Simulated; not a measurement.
# Ga2PN (ordered alloy on rocksalt lattice): Wannier functions and tight-binding models, part 2 of 3

Aim: build maximally localised Wannier functions for Ga2PN (ordered alloy on rocksalt lattice) from several sets of trial orbitals, and check spreads and centres, and how well the models interpolate the bands. The runs, in order: PBE, anion s p, 6×6×4; PBE, anion s p, 4×4×2; PBE, anion s p, 8×8×6; PBE, anion p, 6×6×4; PBE, all s p, disentangled, 6×6×4; PBE, cation s and anion p, disentangled, 6×6×4; r2SCAN, anion s p, 6×6×4; r2SCAN, anion p, 6×6×4; r2SCAN, all s p, disentangled, 6×6×4 (level, trial orbitals, Wannier mesh).

Plane waves, PAW. Earlier steps stand in the parts before.

## 6. PBE, all s p, disentangled, 6×6×4

The input, input.yaml:

```yaml
crystal:
  lattice:
    - [3.3520943039, 0.0, 0.0]
    - [0.0, 3.3520943039, 0.0]
    - [0.0, 0.0, 4.7326784203]
  atoms:
    - { symbol: "N", position: [0.0, 0.0, 0.0] }
    - { symbol: Ga, position: [0.0, 0.0, 0.5] }
    - { symbol: P, position: [0.5, 0.5, 0.5] }
    - { symbol: Ga, position: [0.5, 0.5, 0.0] }
kpoints:
  mp_grid: { grid: [6, 6, 4] }
  band_path:
    path:
      - [[0.0, 0.0, 0.0], [-3.486142767275e-53, 0.5, 0.0], [0.5, 0.5, 0.0], [0.0, 0.0, 0.0], [0.0, 0.0, 0.5], [-3.486142767275e-53, 0.5, 0.5], [0.5, 0.5, 0.5], [0.0, 0.0, 0.5]]
      - [[-3.486142767275e-53, 0.5, 0.0], [-3.486142767275e-53, 0.5, 0.5]]
      - [[0.5, 0.5, 0.0], [0.5, 0.5, 0.5]]
    npoints: 10
hamiltonian:
  xc: pbe
scf:
  occupations: { method: fermi_dirac, width: 0.02 }
  n_extra_bands: 16
output:
  forces: false
  stress: false
  eigenvalues: true
  wannier:
    kmesh: [6, 6, 4]
    projections:
      - { species: "N", l: s, shell: 2 }
      - { species: "N", l: p, shell: 2 }
      - { species: P, l: s, shell: 3 }
      - { species: P, l: p, shell: 3 }
      - { species: Ga, l: s, shell: 4 }
      - { species: Ga, l: p, shell: 4 }
    minimise: true
    write_hr: true
    conv_tol: 1.0e-08
    max_iter: 3000
    disentanglement: { window: [-14.78, 27.22], frozen_window: [3.22, 12.72] }
  write_density: true
  write_potential: true
  elf: true
  volumetric_format: npy
```

The run is started by

```sh
dft run input.yaml --threads 4 --pin off --max-ram 3686MiB --backend cpu --events-out ev --progress --plain --runs-dir out
```

The log of the run:

```text
Warning: RAYON_NUM_THREADS=4 ignored (pool sized by the plan → 4); use --threads N
scf.n_extra_bands = 16 over 18 filled bands (N_el = 36.0): the run solves 34 bands
[... 10 set-up lines as earlier in the session ...]
Crystal: 4 atoms, lattice volume = 53.179 Å³
Basis set: ecut = 420 eV, 1055 PW (Γ)
Bands: 34, of which v1, the nominal top of the filled ones, is band 18 counted from 1 (17 counted from 0)
[... 2 set-up lines as earlier in the session ...]
k-points: 30 of 144
[... 10 set-up lines as earlier in the session ...]
SCF iter   1: F=—  HF=-8704.209922 eV  |F-HF|=—  |Δ(HF+E_count)|=         —  Δρ=3.81e-3  dr2=7.87e-3  ethr=1.77e-3  ⟨swp⟩=6.2  Hψ=5101  notcnv=0  defer=108
preconditioner: auto → none  [insulator: Δε(μ)=0.084 eV  Ē_g=21.424 eV  σ=0.020 eV  W_gap=0.63  n_scr=14 (ndim 8)  ℏωp=30.6 eV  f_vac=0.000  D(μ)=1.59/eV (n_scr^D=14)  ε∞_Penn≈3.0]
SCF iter   2: F=—  HF=-8704.207920 eV  |F-HF|=—  |Δ(HF+E_count)|=   2.00e-3  Δρ=1.97e-3  dr2=1.37e-3  ethr=2.19e-5  ⟨swp⟩=2.3  Hψ=1589  notcnv=0  defer=239
SCF iter   3: F=—  HF=-8704.207701 eV  |F-HF|=—  |Δ(HF+E_count)|=   2.19e-4  Δρ=3.11e-4  dr2=4.42e-5  ethr=3.81e-6  ⟨swp⟩=2.0  Hψ=1441  notcnv=0  defer=239
SCF iter   4: F=—  HF=-8704.207664 eV  |F-HF|=—  |Δ(HF+E_count)|=   3.74e-5  Δρ=1.95e-4  dr2=1.48e-5  ethr=1.23e-7  ⟨swp⟩=2.0  Hψ=1324  notcnv=0  defer=239
SCF iter   5: F=—  HF=-8704.207659 eV  |F-HF|=—  |Δ(HF+E_count)|=   4.73e-6  Δρ=3.98e-5  dr2=7.63e-7  ethr=4.10e-8  ⟨swp⟩=2.0  Hψ=1250  notcnv=0  defer=239
SCF iter   6: F=-8704.207659 eV  HF=-8704.207659 eV  |F-HF|=9.90e-9  |Δ(HF+E_count)|=   3.05e-8  Δρ=6.04e-6  dr2=1.91e-8  ethr=2.78e-10  ⟨swp⟩=9.3  Hψ=4850  notcnv=0
SCF 1 converged in 6 iterations: F = -8704.207659 eV  dr2 = 1.91e-8
NSCF: frozen V_eff on 93 k-points
NSCF: frozen V_eff on 34 k-points
the Wannier pass solved 34 of the 144 points of its mesh, and has the states at the others by symmetry: states obtained by the crystal's operations at points that were solved too leave a residual of 3.68e-13 eV (read by the count's bands and the next), within 6.67e-6 eV
NSCF: frozen V_eff on 34 k-points
the Wannier pass solved 34 of the 144 points of its mesh, and has the states at the others by symmetry: states obtained by the crystal's operations at points that were solved too leave a residual of 4.43e-13 eV (read by the count's bands and the next), within 6.67e-6 eV
SCF converged after 6 iterations
Free energy (F): -8704.207659 eV
Harris-Foulkes:  -8704.207659 eV  (|F-HF|=9.90e-9)
Internal energy: -8704.205496 eV  (E = F + TS)
E sigma→0 (E₀):  -8704.206577 eV
Entropy (-TS):   -0.002163 eV (-0.541 meV/atom)
Fermi energy:    10.731479 eV
--- Per-component energies (eV) ---
  E_band       = 2.415535
  E_kinetic    = 430.313188
  E_local      = -3740.735778  (includes V_loc(G=0)·N_el)
  E_nonlocal   = 933.218688
  E_hartree    = 1743.629641
  E_xc         = -259.675394
  E_vxc        = -253.256333  (∫ρ·V_xc dr)
  E_paw        = -4677.132674  (= ΣΔE_a)
  E_vpaw       = -854.382808  (= ΣTr[D̂ρ^β])
  E_aug_tail   = -0.000016  (compensation charges beyond the density's cutoff)
  E_ewald      = -3133.823150
  E_smearing   = -0.002163  (= −TS)
  E_closure    = 0.000000  (closes the sum)
  Σ components = -8704.207659   (vs F -8704.207659, Δ=0.00e0)
--- Band table (eV; the first three rows and the last of 30) ---
  k-point 0: bands = ["-4.5425", "-4.2103", "-4.0813", "-4.0503", "-3.9225", "-3.9225", "-3.9162", "-3.8307", "-3.7769", "-3.7769", "-3.7405", "-0.1290", "4.3521", "7.9302", "7.9302", "8.1150", "10.4544", "10.4661", "10.4661", "12.8667", "14.7686", "19.7633", "19.7633", "20.4009", "21.1205", "21.1205", "21.3328", "22.6124", "23.2225", "23.2225", "23.4480", "24.0871", "24.1916", "29.9358"]
  k-point 1: bands = ["-4.4312", "-4.0786", "-4.0522", "-4.0492", "-3.9090", "-3.9090", "-3.8332", "-3.8148", "-3.7948", "-3.7948", "-3.7416", "-1.1471", "5.0443", "8.2396", "8.2396", "8.9315", "9.6923", "10.0233", "10.0233", "14.3506", "14.9472", "17.9600", "19.0616", "19.0616", "19.7642", "21.1480", "22.6781", "22.8530", "22.8530", "23.1186", "23.1186", "26.0299", "27.4772", "29.6182"]
  k-point 2: bands = ["-4.2875", "-4.1423", "-4.0758", "-4.0481", "-3.8893", "-3.8893", "-3.8358", "-3.8189", "-3.8189", "-3.7427", "-3.0548", "-2.4376", "5.5357", "8.5378", "8.9528", "8.9528", "9.1808", "9.1808", "11.7104", "13.4819", "15.1678", "17.9567", "18.7076", "18.7969", "18.7969", "18.8443", "22.5655", "22.5655", "22.7474", "25.8812", "25.8812", "27.8218", "27.8218", "28.7062"]
  k-point 29: bands = ["-4.4485", "-4.1936", "-3.9556", "-3.9326", "-3.9326", "-3.9068", "-3.8852", "-3.8594", "-3.8594", "-3.7004", "-1.0896", "1.4145", "4.9877", "4.9877", "5.3116", "5.3438", "6.5771", "6.5771", "12.3793", "15.7781", "16.7789", "16.8334", "16.8334", "16.8559", "22.1257", "22.1257", "23.2187", "23.2187", "26.5072", "26.5072", "26.8150", "30.1848", "30.4760", "31.4227"]
Wannier search: line search 1 of at most 3000: gauge-dependent spread (as the search counts it) 8.5123942 Å², largest recent change 3.4e0 Å² and fall left 7.8e-3 Å² against conv_tol 1.0e-8 Å², 0 stops escaped
Wannier search: line search 100 of at most 3000: gauge-dependent spread (as the search counts it) 4.8753526 Å², largest recent change 1.3e-7 Å² and fall left 6.0e-9 Å² against conv_tol 1.0e-8 Å², 1 stop escaped
WARN: <dir> 138 periodic images of 138 elements of H(R) lie 4.88e-4 to 1.95e-3 Å beyond their element's nearest image, near the 9.77e-4 Å window within which an element is shared among its images; whether they share it moves the interpolated H(k) by 1.7e-2 eV (Frobenius norm, root mean square over the Brillouin zone); at the model's own mesh points H(k) does not change
```

It took 6.9 s on 4 threads of Arm Neoverse V2, shared host; peak memory 0.44 GiB.

wannier.win, as written (k points left out):

```
! dft wannier90 interface
! projections by site (counted from 0) and shell: 0 2S, 0 2P, 2 3S, 2 3P, 1 4S, 3 4S, 1 4P, 3 4P
! states of the run's bands (counted from 1): 1-33
num_bands = 33
num_wann  = 16
num_iter  = 2000
conv_tol = 1e-8
conv_window = 5
dis_win_min = -14.78
dis_win_max = 27.22
dis_froz_min = 3.22
dis_froz_max = 12.72
dis_num_iter = 10000
guiding_centres = true
write_hr = true

begin unit_cell_cart
Ang
  3.3520943039  0.0  0.0
  0.0  3.3520943039  0.0
  0.0  0.0  4.7326784203
end unit_cell_cart

begin atoms_frac
N  0.0  0.0  0.0
Ga  0.0  0.0  0.5
P  0.5  0.5  0.5
Ga  0.5  0.5  0.0
end atoms_frac

mp_grid = 6 6 4
```

The windows are typed on the program's own energy scale, on which the last band filled by count tops at 11.22 eV (the bands overlap, so it is not filled everywhere).

The head of wannier.spreads.toml:

```toml
omega_i_ang2 = 19.010651634348278
omega_d_ang2 = 0.0024122600133038305
omega_od_ang2 = 4.872927977314231
omega_total_ang2 = 23.885991871675813
least_projectability = 0.6815482574473198
b_vectors_match_mmn = true
n_iter = 191
converged = true
rejected_fitted_steps = 0
dis_converged = true
dis_n_iter = 192
dis_n_moved = 0
dis_level_miss = 0.0029779831096267027
```

The functions (centres in Å, on-site energies from the highest level of the last filled band):

```csv
n,x,y,z,spread (Å²),on-site (eV),nearest atoms,distance (Å)
1,-0.210,-0.209,-0.172,0.657,-3.032,N1,0.34
2,-0.045,-0.045,0.335,0.679,-2.951,N1,0.34
3,0.326,-0.070,-0.080,0.653,-2.995,N1,0.34
4,-0.070,0.326,-0.080,0.653,-2.995,N1,0.34
5,2.129,1.554,2.517,1.461,-0.810,P3,0.49
6,1.666,1.665,1.875,1.353,-0.662,P3,0.49
7,1.346,1.355,2.541,1.454,-0.855,P3,0.49
8,1.566,2.133,2.516,1.462,-0.809,P3,0.49
9,-0.522,0.135,2.187,2.179,1.747,Ga2,0.57
10,1.312,1.312,0.266,1.746,2.334,Ga4,0.58
11,0.007,0.008,2.928,1.729,2.008,Ga2,0.56
12,0.378,0.377,2.171,2.171,1.792,Ga2,0.57
13,0.135,-0.522,2.188,2.179,1.745,Ga2,0.57
14,1.616,1.616,-0.563,2.131,2.373,Ga4,0.57
15,2.223,1.557,0.135,1.690,2.452,Ga4,0.58
16,1.557,2.223,0.135,1.690,2.452,Ga4,0.58
```

The largest hoppings ⟨m, 0|H|n, R⟩, one of each Hermitian pair (signs follow the phases of the functions):

```csv
m,n,R,distance (Å),t (eV)
7,12,0 0 0,1.43,4.532
5,9,1 0 0,1.62,-3.611
8,13,0 1 0,1.63,3.562
6,10,0 0 0,1.69,3.220
1,3,0 0 0,0.56,-2.987
1,4,0 0 0,0.56,-2.987
3,4,0 0 0,0.56,-2.969
1,2,0 0 0,0.56,-2.942
```

Interpolated bands at the corners of the path, eV from the highest level of the last filled band (the lowest 8 left out):

```csv
point,e9,e10,e11,e12,e13,e14,e15,e16
Γ,-0.75,1.64,9.18,9.90,9.90,12.00,12.00,12.87
X,1.78,3.44,3.83,5.61,6.28,6.52,7.42,11.80
M,-2.91,-1.52,8.65,8.65,9.11,14.18,14.61,14.61
Γ,-0.75,1.64,9.18,9.90,9.90,12.00,12.00,12.87
Z,0.49,2.26,6.71,7.49,8.75,8.75,11.34,11.34
R,1.12,2.80,3.22,5.10,5.64,6.02,6.39,7.24
A,1.16,4.55,5.55,5.64,7.55,7.55,12.39,12.39
Z,0.49,2.26,6.71,7.49,8.75,8.75,11.34,11.34
X,1.78,3.44,3.83,5.61,6.28,6.52,7.42,11.80
R,1.12,2.80,3.22,5.10,5.64,6.02,6.39,7.24
M,-2.91,-1.52,8.65,8.65,9.11,14.18,14.61,14.61
A,1.16,4.55,5.55,5.64,7.55,7.55,12.39,12.39
```

Along the path each interpolated band stays within 0.43, 0.36, 0.02, 0.03, 0.04, 0.07, 0.05, 0.08, 0.10, 0.34, 0.51, 0.81 and so on, 1.91 at most for the rest, eV of the nearest computed level, from the lowest band up; bands outside the frozen window needn't match, and between the mesh's points a coarse mesh lets the others stray too.

Misses of an eV or more mean that the model does not follow those bands.

## 7. PBE, cation s and anion p, disentangled, 6×6×4

Edit input.yaml of step 6 so:

```diff
@@ -22,3 +22,3 @@
   occupations: { method: fermi_dirac, width: 0.02 }
-  n_extra_bands: 16
+  n_extra_bands: 8
 output:
@@ -30,8 +30,5 @@
     projections:
-      - { species: "N", l: s, shell: 2 }
+      - { species: Ga, l: s, shell: 4 }
       - { species: "N", l: p, shell: 2 }
-      - { species: P, l: s, shell: 3 }
       - { species: P, l: p, shell: 3 }
-      - { species: Ga, l: s, shell: 4 }
-      - { species: Ga, l: p, shell: 4 }
     minimise: true
@@ -40,6 +37,2 @@
     max_iter: 3000
-    disentanglement: { window: [-14.78, 27.22], frozen_window: [3.22, 12.72] }
-  write_density: true
-  write_potential: true
-  elf: true
-  volumetric_format: npy
+    disentanglement: { window: [1.22, 23.22], frozen_window: [4.22, 12.02] }
```

The run is started by

```sh
dft run input.yaml --threads 4 --pin off --max-ram 3686MiB --backend cpu --events-out ev --progress --plain --runs-dir out
```

The log of the run:

```text
Warning: RAYON_NUM_THREADS=4 ignored (pool sized by the plan → 4); use --threads N
scf.n_extra_bands = 8 over 18 filled bands (N_el = 36.0): the run solves 26 bands
[... 10 set-up lines as earlier in the session ...]
Crystal: 4 atoms, lattice volume = 53.179 Å³
Basis set: ecut = 420 eV, 1055 PW (Γ)
Bands: 26, of which v1, the nominal top of the filled ones, is band 18 counted from 1 (17 counted from 0)
[... 2 set-up lines as earlier in the session ...]
k-points: 30 of 144
[... 10 set-up lines as earlier in the session ...]
SCF iter   1: F=—  HF=-8704.209807 eV  |F-HF|=—  |Δ(HF+E_count)|=         —  Δρ=3.86e-3  dr2=7.88e-3  ethr=1.77e-3  ⟨swp⟩=6.3  Hψ=3761  notcnv=0
preconditioner: auto → none  [insulator: Δε(μ)=0.084 eV  Ē_g=16.796 eV  σ=0.020 eV  W_gap=0.63  n_scr=14 (ndim 8)  ℏωp=30.6 eV  f_vac=0.000  D(μ)=1.59/eV (n_scr^D=14)  ε∞_Penn≈4.3]
SCF iter   2: F=—  HF=-8704.207852 eV  |F-HF|=—  |Δ(HF+E_count)|=   1.96e-3  Δρ=1.85e-3  dr2=1.19e-3  ethr=2.19e-5  ⟨swp⟩=2.5  Hψ=1332  notcnv=0  defer=58
SCF iter   3: F=—  HF=-8704.207671 eV  |F-HF|=—  |Δ(HF+E_count)|=   1.81e-4  Δρ=2.17e-4  dr2=1.96e-5  ethr=3.31e-6  ⟨swp⟩=2.2  Hψ=1262  notcnv=0  defer=58
SCF iter   4: F=—  HF=-8704.207663 eV  |F-HF|=—  |Δ(HF+E_count)|=   7.16e-6  Δρ=1.79e-4  dr2=9.58e-6  ethr=5.45e-8  ⟨swp⟩=2.0  Hψ=1273  notcnv=0  defer=58
SCF iter   5: F=—  HF=-8704.207659 eV  |F-HF|=—  |Δ(HF+E_count)|=   4.51e-6  Δρ=2.90e-5  dr2=1.92e-7  ethr=2.66e-8  ⟨swp⟩=2.0  Hψ=1213  notcnv=0  defer=58
SCF iter   6: F=-8704.207659 eV  HF=-8704.207659 eV  |F-HF|=2.31e-9  |Δ(HF+E_count)|=   6.26e-8  Δρ=5.19e-6  dr2=5.34e-9  ethr=2.78e-10  ⟨swp⟩=7.4  Hψ=2976  notcnv=0
SCF 1 converged in 6 iterations: F = -8704.207659 eV  dr2 = 5.34e-9
NSCF: frozen V_eff on 93 k-points
NSCF: frozen V_eff on 34 k-points
the Wannier pass solved 34 of the 144 points of its mesh, and has the states at the others by symmetry: states obtained by the crystal's operations at points that were solved too leave a residual of 3.33e-13 eV (read by the count's bands and the next), within 6.67e-6 eV
NSCF: frozen V_eff on 34 k-points
the Wannier pass solved 34 of the 144 points of its mesh, and has the states at the others by symmetry: states obtained by the crystal's operations at points that were solved too leave a residual of 4.25e-13 eV (read by the count's bands and the next), within 6.67e-6 eV
NSCF: frozen V_eff on 34 k-points
the Wannier pass solved 34 of the 144 points of its mesh, and has the states at the others by symmetry: states obtained by the crystal's operations at points that were solved too leave a residual of 5.37e-13 eV (read by the count's bands and the next), within 6.67e-6 eV
SCF converged after 6 iterations
Free energy (F): -8704.207659 eV
Harris-Foulkes:  -8704.207659 eV  (|F-HF|=2.31e-9)
Internal energy: -8704.205495 eV  (E = F + TS)
E sigma→0 (E₀):  -8704.206577 eV
Entropy (-TS):   -0.002164 eV (-0.541 meV/atom)
Fermi energy:    10.731538 eV
--- Per-component energies (eV) ---
  E_band       = 2.418400
  E_kinetic    = 430.312674
  E_local      = -3740.731932  (includes V_loc(G=0)·N_el)
  E_nonlocal   = 933.218584
  E_hartree    = 1743.626840
  E_xc         = -259.675432
  E_vxc        = -253.256393  (∫ρ·V_xc dr)
  E_paw        = -4677.133062  (= ΣΔE_a)
  E_vpaw       = -854.382062  (= ΣTr[D̂ρ^β])
  E_aug_tail   = -0.000016  (compensation charges beyond the density's cutoff)
  E_ewald      = -3133.823150
  E_smearing   = -0.002164  (= −TS)
  E_closure    = 0.000000  (closes the sum)
  Σ components = -8704.207659   (vs F -8704.207659, Δ=0.00e0)
--- Band table (eV; the first three rows and the last of 30) ---
  k-point 0: bands = ["-4.5424", "-4.2102", "-4.0812", "-4.0502", "-3.9223", "-3.9223", "-3.9160", "-3.8306", "-3.7767", "-3.7767", "-3.7404", "-0.1289", "4.3521", "7.9302", "7.9302", "8.1150", "10.4544", "10.4661", "10.4661", "12.8667", "14.7686", "19.7633", "19.7633", "20.4009", "21.1205", "21.1205"]
  k-point 1: bands = ["-4.4311", "-4.0785", "-4.0521", "-4.0491", "-3.9089", "-3.9089", "-3.8331", "-3.8148", "-3.7946", "-3.7946", "-3.7414", "-1.1471", "5.0443", "8.2396", "8.2396", "8.9316", "9.6923", "10.0233", "10.0233", "14.3506", "14.9472", "17.9600", "19.0616", "19.0616", "19.7642", "21.1481"]
  k-point 2: bands = ["-4.2874", "-4.1422", "-4.0757", "-4.0480", "-3.8892", "-3.8892", "-3.8356", "-3.8188", "-3.8188", "-3.7425", "-3.0547", "-2.4376", "5.5358", "8.5379", "8.9528", "8.9528", "9.1808", "9.1808", "11.7104", "13.4819", "15.1677", "17.9568", "18.7076", "18.7970", "18.7970", "18.8443"]
  k-point 29: bands = ["-4.4484", "-4.1935", "-3.9555", "-3.9325", "-3.9325", "-3.9067", "-3.8851", "-3.8593", "-3.8593", "-3.7003", "-1.0895", "1.4146", "4.9877", "4.9877", "5.3116", "5.3438", "6.5772", "6.5772", "12.3794", "15.7782", "16.7789", "16.8335", "16.8335", "16.8559", "22.1257", "22.1257"]
Wannier search: line search 1 of at most 3000: gauge-dependent spread (as the search counts it) 1.2738148 Å², largest recent change 3.0e-1 Å² and fall left 6.6e-4 Å² against conv_tol 1.0e-8 Å², 0 stops escaped
WARN: <dir> by an estimate from the overlaps, the levels of the selected subspace lie 0.021 eV from the frozen bands on average, midway between mesh points. Up to 0.02 eV counts as a good interpolation. More projections, another frozen window or a finer output.wannier.kmesh can bring them closer
```

Run time: 5.1 s. Hardware: 4 threads of Arm Neoverse V2, shared host; peak memory 0.41 GiB.

wannier.win, as written (k points left out):

```
! dft wannier90 interface
! projections by site (counted from 0) and shell: 1 4S, 3 4S, 0 2P, 2 3P
! states of the run's bands (counted from 1): 1-31
num_bands = 31
num_wann  = 8
num_iter  = 2000
conv_tol = 1e-8
conv_window = 5
dis_win_min = 1.22
dis_win_max = 23.22
dis_froz_min = 4.22
dis_froz_max = 12.02
dis_num_iter = 10000
guiding_centres = true
write_hr = true

begin unit_cell_cart
Ang
  3.3520943039  0.0  0.0
  0.0  3.3520943039  0.0
  0.0  0.0  4.7326784203
end unit_cell_cart

begin atoms_frac
N  0.0  0.0  0.0
Ga  0.0  0.0  0.5
P  0.5  0.5  0.5
Ga  0.5  0.5  0.0
end atoms_frac

mp_grid = 6 6 4
```

The windows are typed on the program's own energy scale, on which the last band filled by count tops at 11.22 eV (the bands overlap, so it is not filled everywhere).

The head of wannier.spreads.toml:

```toml
omega_i_ang2 = 18.763760316004436
omega_d_ang2 = 0.0000000000000000000000000021884843968506687
omega_od_ang2 = 1.2594678174531435
omega_total_ang2 = 20.02322813345758
least_projectability = 0.1335316498494396
b_vectors_match_mmn = true
n_iter = 23
converged = true
rejected_fitted_steps = 0
dis_converged = true
dis_n_iter = 76
dis_n_moved = 0
dis_level_miss = 0.020793806936338574
```

The functions (centres in Å, on-site energies from the highest level of the last filled band):

```csv
n,x,y,z,spread (Å²),on-site (eV),nearest atoms,distance (Å)
1,0.000,0.000,2.366,3.326,-0.731,Ga2,0.00
2,1.676,1.676,0.000,2.748,-0.791,Ga4,0.00
3,0.000,0.000,0.000,2.029,-2.525,N1,0.00
4,0.000,0.000,0.000,1.908,-2.537,N1,0.00
5,0.000,0.000,0.000,1.908,-2.537,N1,0.00
6,1.676,1.676,2.366,2.451,-3.156,P3,0.00
7,1.676,1.676,2.366,2.827,-3.256,P3,0.00
8,1.676,1.676,2.366,2.827,-3.256,P3,0.00
```

The largest hoppings ⟨m, 0|H|n, R⟩, one of each Hermitian pair (signs follow the phases of the functions):

```csv
m,n,R,distance (Å),t (eV)
6,2,0 0 1,2.37,-2.113
2,6,0 0 0,2.37,2.113
1,7,0 0 0,2.37,1.871
7,1,1 1 0,2.37,-1.871
8,1,1 0 0,2.37,1.871
8,1,0 1 0,2.37,-1.871
2,4,1 0 0,2.37,1.378
2,4,0 1 0,2.37,-1.378
2,5,1 1 0,2.37,1.378
2,5,0 0 0,2.37,-1.378
1,3,0 0 1,2.37,1.261
1,3,0 0 0,2.37,-1.261
6,6,0 0 1,4.73,-0.669
8,8,1 -1 0,4.74,-0.646
```

Interpolated bands at the corners of the path, eV from the highest level of the last filled band:

```csv
point,e1,e2,e3,e4,e5,e6,e7,e8
Γ,-6.87,-3.29,-3.29,-3.11,-0.77,-0.75,-0.75,1.65
X,-7.77,-5.48,-4.47,-3.69,-1.14,-0.33,2.01,5.50
M,-7.05,-7.05,-3.79,-3.66,-3.13,-3.13,-2.91,-1.52
Γ,-6.87,-3.29,-3.29,-3.11,-0.77,-0.75,-0.75,1.65
Z,-5.68,-2.68,-2.27,-2.27,-2.04,-2.04,0.49,2.70
R,-9.02,-8.21,-0.93,-0.77,-0.43,0.00,6.09,6.74
A,-6.23,-6.23,-5.91,-5.88,-4.64,-4.64,1.16,4.56
Z,-5.68,-2.68,-2.27,-2.27,-2.04,-2.04,0.49,2.70
X,-7.77,-5.48,-4.47,-3.69,-1.14,-0.33,2.01,5.50
R,-9.02,-8.21,-0.93,-0.77,-0.43,0.00,6.09,6.74
M,-7.05,-7.05,-3.79,-3.66,-3.13,-3.13,-2.91,-1.52
A,-6.23,-6.23,-5.91,-5.88,-4.64,-4.64,1.16,4.56
```

Along the path each interpolated band stays within 0.18, 0.13, 0.19, 0.17, 0.29, 0.09, 0.84, 0.91 eV of the nearest computed level, from the lowest band up; bands outside the frozen window needn't match, and between the mesh's points a coarse mesh lets the others stray too.

The least projectability is 0.13: some state is hardly reached by the trial orbitals.

[end of part 2 of 3]
